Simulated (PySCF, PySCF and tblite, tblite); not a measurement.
# C₉H₁₅+: a path driven as rotation about a bond, and NMR exchange, part 2 of 2

PySCF and tblite. Atoms count from 0. Earlier steps stand in the parts before.

### Step 8. Shieldings, saddle of leg 1: PBE/pcSseg-1

Job settings and geometry (Å):

```
{"job": {"kind": "nmr", "xc": "PBE", "basis": "pcSseg-1", "pop": false}, "charge": 1, "multiplicity": 1}
C     -2.662713     1.168723     0.835733
C     -1.717186     1.082776    -0.097240
C     -1.786895     0.131916    -1.299619
C     -1.068428    -0.790221    -0.441694
C     -1.776230    -1.860394     0.273481
C      0.383574    -0.790803    -0.383046
C      1.222275    -0.071285     0.351012
C      2.703603    -0.195420     0.303060
C      3.349501     1.151975    -0.025880
H     -2.639830     1.950304     1.577832
H     -3.507998     0.500502     0.880228
H     -0.878004     1.761195    -0.109366
H     -2.802316    -0.152536    -1.558196
H     -1.240766     0.542706    -2.142804
H     -1.385014    -2.011306     1.279446
H     -2.854458    -1.726929     0.292390
H     -1.574316    -2.790534    -0.268909
H      0.787386    -1.557980    -1.042637
H      0.843655     0.669110     1.043976
H      3.003909    -0.943775    -0.430742
H      3.054620    -0.519333     1.286220
H      3.036289     1.498315    -1.007780
H      4.430368     1.050468    -0.028077
H      3.078978     1.902526     0.712613
```

Log:

```text
coarse grid: 19080 points
cycle   1  E = -350.9194380380  dE =  9.526e-01  |g| = 6.727e-01  |ddm| = 4.331e+00
cycle   2  E = -350.5691001014  dE =  3.503e-01  |g| = 1.314e+00  |ddm| = 1.810e+00
cycle   3  E = -350.9936993272  dE = -4.246e-01  |g| = 3.922e-01  |ddm| = 1.471e+00
cycle   4  E = -351.0355983625  dE = -4.190e-02  |g| = 1.151e-01  |ddm| = 4.644e-01
cycle   5  E = -351.0385042055  dE = -2.906e-03  |g| = 5.555e-02  |ddm| = 1.333e-01
cycle   6  E = -351.0392374491  dE = -7.332e-04  |g| = 1.511e-02  |ddm| = 5.222e-02
cycle   7  E = -351.0392823383  dE = -4.489e-05  |g| = 7.374e-03  |ddm| = 1.632e-02
cycle   8  E = -351.0392962890  dE = -1.395e-05  |g| = 1.394e-03  |ddm| = 7.236e-03
cycle   9  E = -351.0392966858  dE = -3.968e-07  |g| = 6.486e-04  |ddm| = 1.869e-03
final grid: 181456 points
cycle  10  E = -351.1157972112  dE = -7.533e-05  |g| = 1.713e-02  |ddm| = 6.653e-02
cycle  11  E = -351.1157214705  dE =  7.574e-05  |g| = 2.394e-02  |ddm| = 3.488e-02
cycle  12  E = -351.1158730280  dE = -1.516e-04  |g| = 3.092e-03  |ddm| = 2.204e-02
cycle  13  E = -351.1158755193  dE = -2.491e-06  |g| = 1.204e-03  |ddm| = 4.162e-03
cycle  14  E = -351.1158759003  dE = -3.810e-07  |g| = 3.786e-04  |ddm| = 1.396e-03
cycle  15  E = -351.1158759348  dE = -3.449e-08  |g| = 9.589e-05  |ddm| = 3.545e-04
cycle  16  E = -351.1158759369  dE = -2.058e-09  |g| = 4.007e-05  |ddm| = 1.094e-04
cycle  17  E = -351.1158759373  dE = -3.904e-10  |g| = 1.342e-05  |ddm| = 4.440e-05
converged SCF energy = -351.1158759373

GIAO shielding tensors (ppm)
atom      isotropic    diamagn.    paramagn.     s11        s22        s33       span
  0 C       -5.433     254.609    -260.042   -135.703    -40.045    159.448    295.152
  1 C       69.166     261.399    -192.233    -30.724     94.893    143.329    174.053
  2 C      110.210     252.208    -141.998     73.043    120.457    137.131     64.088
  3 C      -51.548     262.357    -313.905   -168.182   -127.865    141.404    309.586
  4 C      140.810     248.549    -107.739    118.213    139.236    164.980     46.766
  5 C       44.480     261.822    -217.342    -36.134     65.176    104.399    140.534
  6 C       32.908     259.811    -226.903    -65.385     24.342    139.766    205.151
  7 C      144.903     249.579    -104.676    127.711    144.333    162.665     34.954
  8 C      165.770     246.440     -80.670    155.826    158.986    182.497     26.672
  9 H       23.377      29.647      -6.270     19.049     23.843     27.239      8.190
 10 H       23.828      30.710      -6.882     17.851     24.647     28.986     11.135
 11 H       25.942      35.720      -9.778     23.255     27.145     27.426      4.171
 12 H       26.864      31.522      -4.658     24.536     25.328     30.727      6.192
 13 H       26.805      31.211      -4.406     24.078     26.011     30.325      6.247
 14 H       28.175      30.687      -2.512     25.387     27.307     31.832      6.445
 15 H       28.431      30.439      -2.007     25.022     27.854     32.418      7.396
 16 H       28.277      27.693       0.583     24.915     26.226     33.689      8.774
 17 H       24.832      34.548      -9.716     23.763     24.155     26.580      2.817
 18 H       25.657      37.893     -12.236     21.291     24.738     30.941      9.649
 19 H       29.256      31.168      -1.912     25.200     29.334     33.235      8.036
 20 H       28.760      29.383      -0.623     24.540     27.734     34.007      9.467
 21 H       30.565      30.057       0.507     26.758     29.130     35.806      9.048
 22 H       29.794      25.301       4.493     25.603     26.938     36.841     11.238
 23 H       30.385      29.485       0.901     26.766     28.541     35.849      9.083
```

Wall time 70 s (1 thread of Arm Neoverse V1, shared host); peak memory 0.8 GiB.

In short: HOMO -10.55 eV, LUMO -8.54 eV.

### Step 9. Shieldings, end: PBE/pcSseg-1

Job settings and geometry (Å):

```
{"job": {"kind": "nmr", "xc": "PBE", "basis": "pcSseg-1", "pop": false}, "charge": 1, "multiplicity": 1}
C     -3.391552     1.409625    -0.130690
C     -2.361865     1.057193    -0.877366
C     -2.019169    -0.397139    -1.197058
C     -0.943995    -0.618434    -0.220728
C     -1.306867    -1.191800     1.081855
C      0.357265    -0.220661    -0.558220
C      1.465540    -0.378187     0.224103
C      2.820542    -0.018178    -0.192577
C      3.725704     0.403898     0.963664
H     -3.641148     2.446792     0.016104
H     -4.054880     0.695024     0.328817
H     -1.701442     1.789755    -1.315314
H     -2.885343    -1.032257    -1.024412
H     -1.689279    -0.469548    -2.232268
H     -0.678956    -0.851219     1.900406
H     -2.352045    -1.002264     1.317202
H     -1.199817    -2.279406     1.011213
H      0.495524     0.211839    -1.542258
H      1.375711    -0.821426     1.208511
H      2.805066     0.734447    -0.984761
H      3.255244    -0.924812    -0.640363
H      3.351978     1.315663     1.422255
H      4.729541     0.593655     0.596369
H      3.781243    -0.370631     1.724187
```

Log:

```text
coarse grid: 19080 points
cycle   1  E = -350.9532263078  dE =  9.102e-01  |g| = 6.552e-01  |ddm| = 4.361e+00
cycle   2  E = -350.5046048843  dE =  4.486e-01  |g| = 1.328e+00  |ddm| = 1.751e+00
cycle   3  E = -351.0075609734  dE = -5.030e-01  |g| = 4.272e-01  |ddm| = 1.514e+00
cycle   4  E = -351.0658157159  dE = -5.825e-02  |g| = 8.179e-02  |ddm| = 5.167e-01
cycle   5  E = -351.0635846147  dE =  2.231e-03  |g| = 1.166e-01  |ddm| = 1.663e-01
cycle   6  E = -351.0675075812  dE = -3.923e-03  |g| = 2.519e-02  |ddm| = 1.326e-01
cycle   7  E = -351.0676761751  dE = -1.686e-04  |g| = 1.283e-02  |ddm| = 3.267e-02
cycle   8  E = -351.0677215943  dE = -4.542e-05  |g| = 2.257e-03  |ddm| = 1.178e-02
cycle   9  E = -351.0677229070  dE = -1.313e-06  |g| = 7.570e-04  |ddm| = 2.717e-03
final grid: 181456 points
cycle  10  E = -351.1438772084  dE = -7.419e-05  |g| = 1.722e-02  |ddm| = 7.239e-02
cycle  11  E = -351.1437928822  dE =  8.433e-05  |g| = 2.468e-02  |ddm| = 3.511e-02
cycle  12  E = -351.1439492032  dE = -1.563e-04  |g| = 5.068e-03  |ddm| = 2.309e-02
cycle  13  E = -351.1439561889  dE = -6.986e-06  |g| = 1.125e-03  |ddm| = 5.230e-03
cycle  14  E = -351.1439565046  dE = -3.157e-07  |g| = 4.161e-04  |ddm| = 1.300e-03
cycle  15  E = -351.1439565507  dE = -4.608e-08  |g| = 1.035e-04  |ddm| = 4.648e-04
cycle  16  E = -351.1439565528  dE = -2.156e-09  |g| = 5.552e-05  |ddm| = 1.441e-04
cycle  17  E = -351.1439565537  dE = -8.845e-10  |g| = 1.311e-05  |ddm| = 6.692e-05
converged SCF energy = -351.1439565537

GIAO shielding tensors (ppm)
atom      isotropic    diamagn.    paramagn.     s11        s22        s33       span
  0 C       33.220     252.572    -219.352    -80.236     25.449    154.446    234.682
  1 C       52.265     260.500    -208.235    -49.621     74.598    131.819    181.440
  2 C      120.126     251.253    -131.127     95.060    130.666    134.653     39.593
  3 C      -39.423     264.449    -303.872   -151.740   -116.352    149.823    301.562
  4 C      153.273     252.010     -98.738    130.332    157.816    171.670     41.337
  5 C       38.273     258.396    -220.122    -52.118     34.466    132.472    184.590
  6 C      -29.812     261.163    -290.975   -154.934    -76.910    142.407    297.340
  7 C      135.553     251.270    -115.717    114.264    139.917    152.478     38.215
  8 C      166.561     245.562     -79.000    146.636    168.893    184.154     37.518
  9 H       24.897      28.152      -3.254     21.988     24.478     28.226      6.238
 10 H       25.064      29.881      -4.817     20.629     25.298     29.265      8.637
 11 H       26.066      33.596      -7.530     22.973     26.742     28.484      5.511
 12 H       27.665      31.846      -4.181     25.470     26.758     30.767      5.297
 13 H       27.508      30.978      -3.470     24.939     26.280     31.305      6.366
 14 H       28.303      33.451      -5.148     23.955     27.984     32.969      9.014
 15 H       28.482      31.830      -3.348     24.359     28.997     32.091      7.732
 16 H       28.673      29.394      -0.721     24.938     26.426     34.654      9.717
 17 H       24.168      36.979     -12.811     20.171     22.545     29.787      9.616
 18 H       22.387      37.362     -14.975     14.837     22.484     29.839     15.002
 19 H       28.219      31.864      -3.645     23.965     28.700     31.993      8.027
 20 H       28.060      28.329      -0.268     23.485     27.502     33.194      9.709
 21 H       30.004      29.411       0.594     26.205     28.205     35.602      9.397
 22 H       29.576      24.428       5.148     25.194     27.188     36.347     11.153
 23 H       29.951      27.942       2.009     26.104     28.015     35.734      9.629
```

Run time: 69 s. Hardware: 1 thread of Arm Neoverse V1, shared host; peak memory 0.8 GiB.

In short: HOMO -10.85 eV, LUMO -8.61 eV.

### Step 10. Barriers, rates and exchange

Job settings and geometry (Å):

```
{"job": {"smiles": "C=CC[C+](C)/C=C/CC", "charge": 1, "mult": 1, "motion": "rotation", "what": "allyl or dienyl ion", "atoms": [5, 3], "drives": [{"terms": [["t", [6, 5, 3, 2], 0.25], ["t", [6, 5, 3, 4], 0.25], ["t", [17, 5, 3, 2], 0.25], ["t", [17, 5, 3, 4], 0.25]], "by": 180, "n": 12}], "study": "path", "level": {"kind": "nmr", "xc": "PBE", "basis": "pcSseg-1"}, "fields": [100, 200, 400], "first": 3, "seed": 831, "kind": "path"}, "charge": 1, "multiplicity": 1}
C     -2.973679     1.341113     0.814606
C     -1.812022     1.161195     0.218143
C     -1.599028     0.169060    -0.923192
C     -0.954264    -0.957386    -0.231238
C     -1.816171    -2.044391     0.243029
C      0.415738    -0.994219     0.059293
C      1.339142    -0.066207    -0.334289
C      2.761919    -0.135193    -0.005980
C      3.430387     1.230769     0.141954
H     -3.097477     2.091182     1.577129
H     -3.858417     0.783758     0.553033
H     -0.930962     1.712890     0.511191
H     -2.563353    -0.114897    -1.341001
H     -0.982800     0.628085    -1.693731
H     -1.376087    -2.613236     1.058429
H     -2.804958    -1.682194     0.521210
H     -1.975201    -2.734894    -0.592966
H      0.765775    -1.833109     0.648904
H      1.034797     0.783703    -0.933670
H      3.239912    -0.647010    -0.855831
H      2.940449    -0.764668     0.868862
H      3.286162     1.840692    -0.746172
H      4.497107     1.104390     0.298631
H      3.021296     1.760331     0.998655
```

Log:

```text
stationary points (kcal/mol above the start)
  n  kind          group   xTB      DFT    lowest mode
  0  minimum      C1       0.00     0.00      37.4
  1  saddle       C1      13.51    17.16    -218.5
  2  minimum      C1       0.13    -0.22      31.1

GFN2-xTB energies: T/K, barrier G, reaction G (kcal/mol), k forward, k back (1/s)
 150.00    13.35     0.16   1.11e-07   1.88e-07
 200.00    13.48     0.15    0.00777     0.0113
 250.00    13.62     0.14        6.5       8.57
 298.15    13.75     0.13        515        638
 350.00    13.90     0.12   1.52e+04   1.79e+04
 400.00    14.05     0.11   1.75e+05   1.99e+05
 500.00    14.36     0.08   5.49e+06   5.98e+06

PBE/pcSseg-1 + D3(BJ) energies: T/K, barrier G, reaction G (kcal/mol), k forward, k back (1/s)
 150.00    16.99    -0.19   5.45e-13   2.84e-13
 200.00    17.12    -0.20    8.1e-07   4.85e-07
 250.00    17.26    -0.21    0.00424    0.00276
 298.15    17.40    -0.22        1.1      0.752
 350.00    17.55    -0.24       80.4       57.3
 400.00    17.70    -0.25   1.78e+03   1.31e+03
 500.00    18.01    -0.27    1.4e+05   1.07e+05
```

Barriers by level (kcal/mol; entropies in cal/(mol K)). Zero-point and thermal terms come from xTB in every row. ΔG‡ leaves symmetry out; the rate counts one path; effective ΔG‡, where given, is the barrier that would give that rate by Eyring's equation alone:

| level | ΔE‡ | with zero-point | ΔH‡ | ΔS‡ | ΔG‡ (298 K) | ΔE of reaction | k at 298 K (1/s) | effective ΔG‡ |
| --- | --- | --- | --- | --- | --- | --- | --- | --- |
| GFN2-xTB | 13.51 | 13.08 | 12.63 | -3.8 | 13.75 | 0.13 | 5.2e+02 | 13.75 |
| PBE/pcSseg-1 + D3(BJ) | 17.16 | 16.73 | 16.27 | -3.8 | 17.40 | -0.22 | 1.1 | 17.40 |

Sites that the driver pairs across this motion, and where their lines would merge (no couplings; faster rotations or exchange between molecules can average them sooner):

| nucleus | sites: shielding (ppm) | proton frequency (MHz) | spread (Hz) | coalescence (K) | lines at 298 K |
| --- | --- | --- | --- | --- | --- |
| $^{13}$C | C4: 143.3; C4 (end): 153.3 | 400 | 1001 | 402 | – |
| $^{13}$C | C1: 42.5; C1 (end): 52.3 | 400 | 985 | 402 | – |
| $^{13}$C | C2: 127.7; C2 (end): 120.1 | 400 | 765 | 397 | – |
| $^{13}$C | C3: -45.0; C3 (end): -39.4 | 400 | 565 | 392 | – |
| $^{13}$C | C0: 38.8; C0 (end): 33.2 | 400 | 562 | 392 | – |
| $^{1}$H | H11: 26.49; H11 (end): 26.07 | 400 | 168 | 372 | – |
| $^{1}$H | H13: 27.14; H13 (end): 27.51 | 400 | 146 | 369 | – |
| $^{1}$H | H9: 25.18; H9 (end): 24.90 | 400 | 112 | 365 | – |

Rows that set an atom against itself at the end compare its shielding in the two forms.

### Step 11. Results

This closing draws on all 2 parts.

| quantity | value |
| --- | --- |
| barrier (PBE/pcSseg-1 + D3(BJ)) | ΔE‡ 17.2, ΔG‡(298 K) 17.4 kcal/mol |
| barrier (GFN2-xTB) | ΔE‡ 13.5 kcal/mol |
| rate at 298 K | 1.1 s⁻¹ |
| end of the path | -0.2 kcal/mol from the start |

**Reading.** The barrier is 17.2 kcal/mol at the DFT level (xTB: 13.5); with thermal terms and the count of paths the DFT value gives a rate of 1.1 s⁻¹ at 298 K. An error of 1.4 kcal/mol changes that rate tenfold. It was not proven that each saddle links the two ends.
